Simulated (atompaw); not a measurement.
# A PAW (atompaw) potential for copper, from input to tests

Aim: build the potential from the settings below, then test how well it stands in for the atom: scattering, ghost states and the plane-wave cutoff that it needs.

Program: atompaw 4.2.0.5. Reference atom: PBE, scalar-relativistic, spherical and spin-unpolarised. All values are calculated.

### 1 Starting point

The settings as typed:

| Quantity | Value |
| --- | --- |
| element | copper (Cu, Z = 29) |
| type | PAW |
| frozen core | [Ne] 3s2 |
| valence charge | 17 |
| reference configuration | 3p6 3d10 4s0.5 4p0.5 |
| partial waves | 4s (bound): rc 2.30 bohr; 4s channel at 2.7 Ry: rc 2.30 bohr; 3p (bound): rc 0.95 bohr; 4p (bound): rc 2.30 bohr; 3d (bound): rc 1.70 bohr; 3d channel at -0.05 Ry: rc 1.70 bohr |
| local potential | bessel scheme, radius 2.20 bohr |
| core correction | smooth core density matched at 1.75 bohr |
| augmentation charge | sinc compensation charge, radius 2.25 bohr; PAW radius 2.30 bohr; waves and projectors: custom polynom2 7 10 vanderbiltortho |

### 2 Generation

Input file Cu.input:

```
Cu 29
GGA-PBE scalarrelativistic loggrid 1500 logderivrange -7 5 301
4 4 3 0 0 0
4 0 0.5
4 1 0.5
0 0 0
c
c
c
v
c
v
v
v
2
2.30 2.25 2.20 1.75
y
2.7
n
n
y
-0.05
n
custom polynom2 7 10 vanderbiltortho sinc
bessel
2.30
2.30
0.95
2.30
1.70
1.70
PWSCFOUT
UPFDX 0.0125d0 UPFXMIN -7.d0 UPFZMESH 29.d0
END
```

Run with:

```console
$ atompaw < Cu.input > Cu.log
```

Output in the file Cu (summary file):

```text
 Completed calculations for Cu (AE)

 Exchange-correlation type: GGA, Perdew-Burke-Ernzerhof

 Radial integration grid is logarithmic 
 r0 =   2.8831811E-04 h =   8.3612251E-03   n =      1500 rmax =   8.0000000E+01

 Scalar relativistic calculation

 AEatom converged in  36 iterations
   nz     =  29.00
   delta  =       1.478067847686E-14

 All Electron Orbital energies:         
  n  l      occupancy      energy
  1  0      2.0000000E+00 -6.5063307E+02
  2  0      2.0000000E+00 -7.8168770E+01
  3  0      2.0000000E+00 -8.5147100E+00
  4  0      5.0000000E-01 -3.9817265E-01
  2  1      6.0000000E+00 -6.7475324E+01
  3  1      6.0000000E+00 -5.3872715E+00
  4  1      5.0000000E-01 -9.3385696E-02
  3  2      1.0000000E+01 -4.5423250E-01

 Total energy
   Total                    :    -3309.55066543462499

 ---
 Completed calculations for Cu (SC)

 Exchange-correlation type: GGA, Perdew-Burke-Ernzerhof

 Radial integration grid is logarithmic 
 r0 =   2.8831811E-04 h =   8.3612251E-03   n =      1500 rmax =   8.0000000E+01

 Scalar relativistic calculation

 SCatom converged in   4 iterations
   nz     =  29.00
   delta  =       1.055626510927E-15

 Valence Electron Orbital energies:         
  n  l      occupancy      energy
   4  0      5.0000000E-01 -3.9817265E-01
   3  1      6.0000000E+00 -5.3872715E+00
   4  1      5.0000000E-01 -9.3385698E-02
   3  2      1.0000000E+01 -4.5423250E-01

 Total energy
   Total                    :    -3309.55066542057102
   Valence                  :     -397.81472709801972

 PAW parameters: 
       lmax =            2
         rc =    2.3088416256513757     
        irc =         1076
   rc_shape =    2.2516405656465772     
    rc_vloc =    2.2142959144224030     
    rc_core =    1.7520487742304323     
   Vloc: truncated form - Vps(r)=A.sin(qr)/r for r<rc
   Projector type: improved polynomial pseudization + Vanderbilt ortho.
   Sinc^2 compensation charge shape zeroed at   2.2516E+00

 Number of basis functions     6
 No.   n  nodes  l      Energy         Cp coeff         Occ
  1    4    3    0   -0.3981727E+00  0.6585683E+02  0.5000000E+00
  2  999    4    0    0.2700000E+01  0.4014014E+00  0.0000000E+00
  3    3    1    1   -0.5387271E+01 -0.2101416E+00  0.6000000E+01
  4    4    2    1   -0.9338570E-01  0.4628348E+02  0.5000000E+00
  5    3    0    2   -0.4542325E+00 -0.1183102E+03  0.1000000E+02
  6  999    1    2   -0.5000000E-01 -0.2492287E+02  0.0000000E+00

 Eigenvalues of overlap operator (in the basis of projectors):
    1        1.83080619E-02
    2        1.41234728E+00
    3        2.09558560E+00
    4        1.22496977E+01
    5        2.01656837E+02
    6        1.45027033E+03

 Orbital leakage outside PAW augmentation regions
   orb  is_core?  %out_of_sphere
   1 0    T           0.00
   2 0    T          -0.00
   3 0    T           0.01
   4 0    F          63.54
   2 1    T           0.00
   3 1    F           0.07
   4 1    F          90.35
   3 2    F           5.30

 Summary of PAW energies
   Total valence energy     :   -397.81796049942426
   Smooth energy            :     42.41070470875536
   One center               :   -440.22866520817962
   Smooth kinetic           :     42.63741531317336
   Vloc energy              :      6.86519193066877
   Smooth exch-corr         :     -8.15999782911654
   One-center xc            :   -126.84846421405301
```

Wall time 5 s (1 thread of Intel Xeon 6975P-C, shared host).

All-electron and pseudo partial waves u(r) = r·R(r), from the program's wave files:

```tsv
r (bohr)	4s AE	4s PS
0.088	0.0605	0.0308
0.177	0.1518	0.0620
0.265	0.0291	0.0931
0.354	-0.1277	0.1247
0.442	-0.2285	0.1562
0.531	-0.2604	0.1884
0.619	-0.2359	0.2205
0.708	-0.1741	0.2532
0.796	-0.0928	0.2857
0.885	-0.0024	0.3186
0.973	0.0874	0.3510
1.062	0.1739	0.3833
1.150	0.2526	0.4147
1.238	0.3232	0.4451
1.327	0.3859	0.4745
1.415	0.4395	0.5020
1.504	0.4855	0.5277
1.592	0.5235	0.5509
1.681	0.5549	0.5716
1.769	0.5797	0.5893
1.858	0.5991	0.6041
1.946	0.6133	0.6155
2.035	0.6231	0.6239
2.123	0.6289	0.6291
2.212	0.6313	0.6313
2.300	0.6306	0.6306
```

### 3 Logarithmic derivatives

Taken from the files of the generation run. The phase is arctan(r·u′/u) with u = r·R, unwrapped, with energies in Ry. A pole is an energy at which the radial function vanishes at the test radius. The pseudo phase is shifted by a multiple of π to meet the all-electron one at the reference energy. Levels narrower than the energy grid can be missing from the poles. The last column is the largest difference on the grid between −1 and +1 Ry.

| channel | radius (bohr) | reference (Ry) | poles AE | poles PS | window around the reference with phases within 0.05 rad (Ry) | largest difference near zero (rad) |
| --- | --- | --- | --- | --- | --- | --- |
| s | 2.31 | -0.40 | 2.05 | 2.05 | the whole range | 0.000 |
| p | 2.31 | -0.09 | -5.36, 3.27 | -5.36, 3.36 | the whole range | 0.003 |
| d | 2.31 | -0.45 | -0.29 | -0.29 | below 1.7 | 0.003 |

Phases (rad) along the scan:

```tsv
E (Ry)	d AE	d PS	s AE	s PS
-7.00	1.411	1.412	1.395	1.394
-6.52	1.405	1.407	1.388	1.386
-6.04	1.399	1.401	1.379	1.378
-5.56	1.393	1.394	1.369	1.368
-5.08	1.385	1.386	1.357	1.356
-4.60	1.376	1.377	1.343	1.342
-4.12	1.366	1.367	1.326	1.325
-3.64	1.353	1.355	1.305	1.304
-3.16	1.339	1.340	1.277	1.276
-2.68	1.320	1.321	1.239	1.238
-2.20	1.295	1.296	1.184	1.183
-1.72	1.258	1.259	1.095	1.094
-1.24	1.191	1.191	0.927	0.927
-0.76	0.937	0.937	0.536	0.536
-0.28	-1.584	-1.584	-0.342	-0.342
0.20	-1.843	-1.843	-1.033	-1.033
0.68	-1.970	-1.969	-1.310	-1.310
1.16	-2.134	-2.127	-1.443	-1.443
1.64	-2.448	-2.413	-1.522	-1.522
2.12	-3.133	-3.002	-1.578	-1.578
2.60	-3.911	-3.753	-1.623	-1.623
3.08	-4.289	-4.177	-1.663	-1.664
3.56	-4.465	-4.379	-1.704	-1.705
4.04	-4.565	-4.490	-1.750	-1.752
4.52	-4.630	-4.559	-1.807	-1.813
5.00	-4.679	-4.607	-1.887	-1.906
```

### 4 Plane-wave convergence, by spherical Bessel functions

This step uses the generator's waves and projectors in a separate script. Basis: spherical Bessel functions vanishing at 20 bohr, q² up to the cutoff; potential fixed at the reference.

Even at 400 Ry an occupied level stays 128 mRy from its reference, so no cutoffs are read. The ghost test is not conclusive.

### 5 Results

| quantity | value |
| --- | --- |
| cutoffs | not determined |
| bound ghosts | not determined |
| largest phase difference near zero energy, channels read | 0.003 rad |
| lowest eigenvalue of the overlap (Bessel basis) | 0.246 (s) |
| share of valence orbitals outside the PAW sphere | 4s 64 %, 3p 0 %, 4p 90 %, 3d 5 % |
| UPF file | written |

In words: Even at 400 Ry an occupied level stays 128 mRy from its reference, so no cutoffs are read. Ghosts could not be judged. Near zero energy the phases of the channels with partial waves agree within 0.003 rad. All of this concerns the isolated atom, not yet a solid.
